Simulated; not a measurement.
# Zn3F: the cost of one run

Computed with an electronic-structure code (DFT PBE, scalar-relativistic, plane waves, PAW, unless a step's input says otherwise).

## Step 1: Starting point

It takes space group Fm-3m (No. 225, cubic). Conventional cell: a = 7.025 Å, b = 7.025 Å, c = 7.025 Å, α = 90.00°, β = 90.00°, γ = 90.00°. Hg (site symmetry -43m) is surrounded by 4 Hg at 3.04 Å and 4 F at 3.04 Å. Hg (site symmetry m-3m) is surrounded by 8 Hg at 3.04 Å. Around F (site symmetry m-3m) lie 8 Hg at 3.04 Å.

Structure file:

```xyz
4
Lattice="0.0000 3.5123 3.5123 3.5123 0.0000 3.5123 3.5123 3.5123 0.0000" Properties=species:S:1:pos:R:3 pbc="T T T"
Hg    1.7561    1.7561    1.7561
Hg    5.2684    5.2684    5.2684
Hg    3.5123    3.5123    3.5123
F     3.5123    3.5123    0.0000
```

The structure comes from the Materials Project (structure only).

## Step 2: Substitution of an element, cell strained: Hg → Zn, first probe

What differs from the listed cell: Zn takes all sites of Hg, and lengths are scaled by 0.960 as a first guess of the size; strain xx, yy, zz, yz, xz, xy = +0.5, +0.5, +0.5, +0.0, +0.0, +0.0 %.

input.yaml

```yaml
crystal:
  lattice:
    - [0.0, 3.3882848053, 3.3882848053]
    - [3.3882848053, 0.0, 3.3882848053]
    - [3.3882848053, 3.3882848053, 0.0]
  atoms:
    - { symbol: Zn, position: [0.25, 0.25, 0.25] }
    - { symbol: Zn, position: [0.75, 0.75, 0.75] }
    - { symbol: Zn, position: [0.5, 0.5, 0.5] }
    - { symbol: F, position: [0.0, 0.0, 0.0] }
basis:
  ecutwfc: 420
kpoints:
  mp_grid: { grid: [6, 6, 6] }
hamiltonian:
  xc: pbe
scf:
  occupations: { method: gaussian, width: 0.1 }
output:
  forces: true
  stress: true
  eigenvalues: true
```

Started as:

```
$ dft run input.yaml --threads 1 --pin off --max-ram 1331MiB --backend cpu --events-out ev --progress --plain --runs-dir out
```

Q: Estimate wall time and peak memory on 1 thread of an Arm CPU, shared host.

About 2.3 s, with a peak of 0.33 GiB.
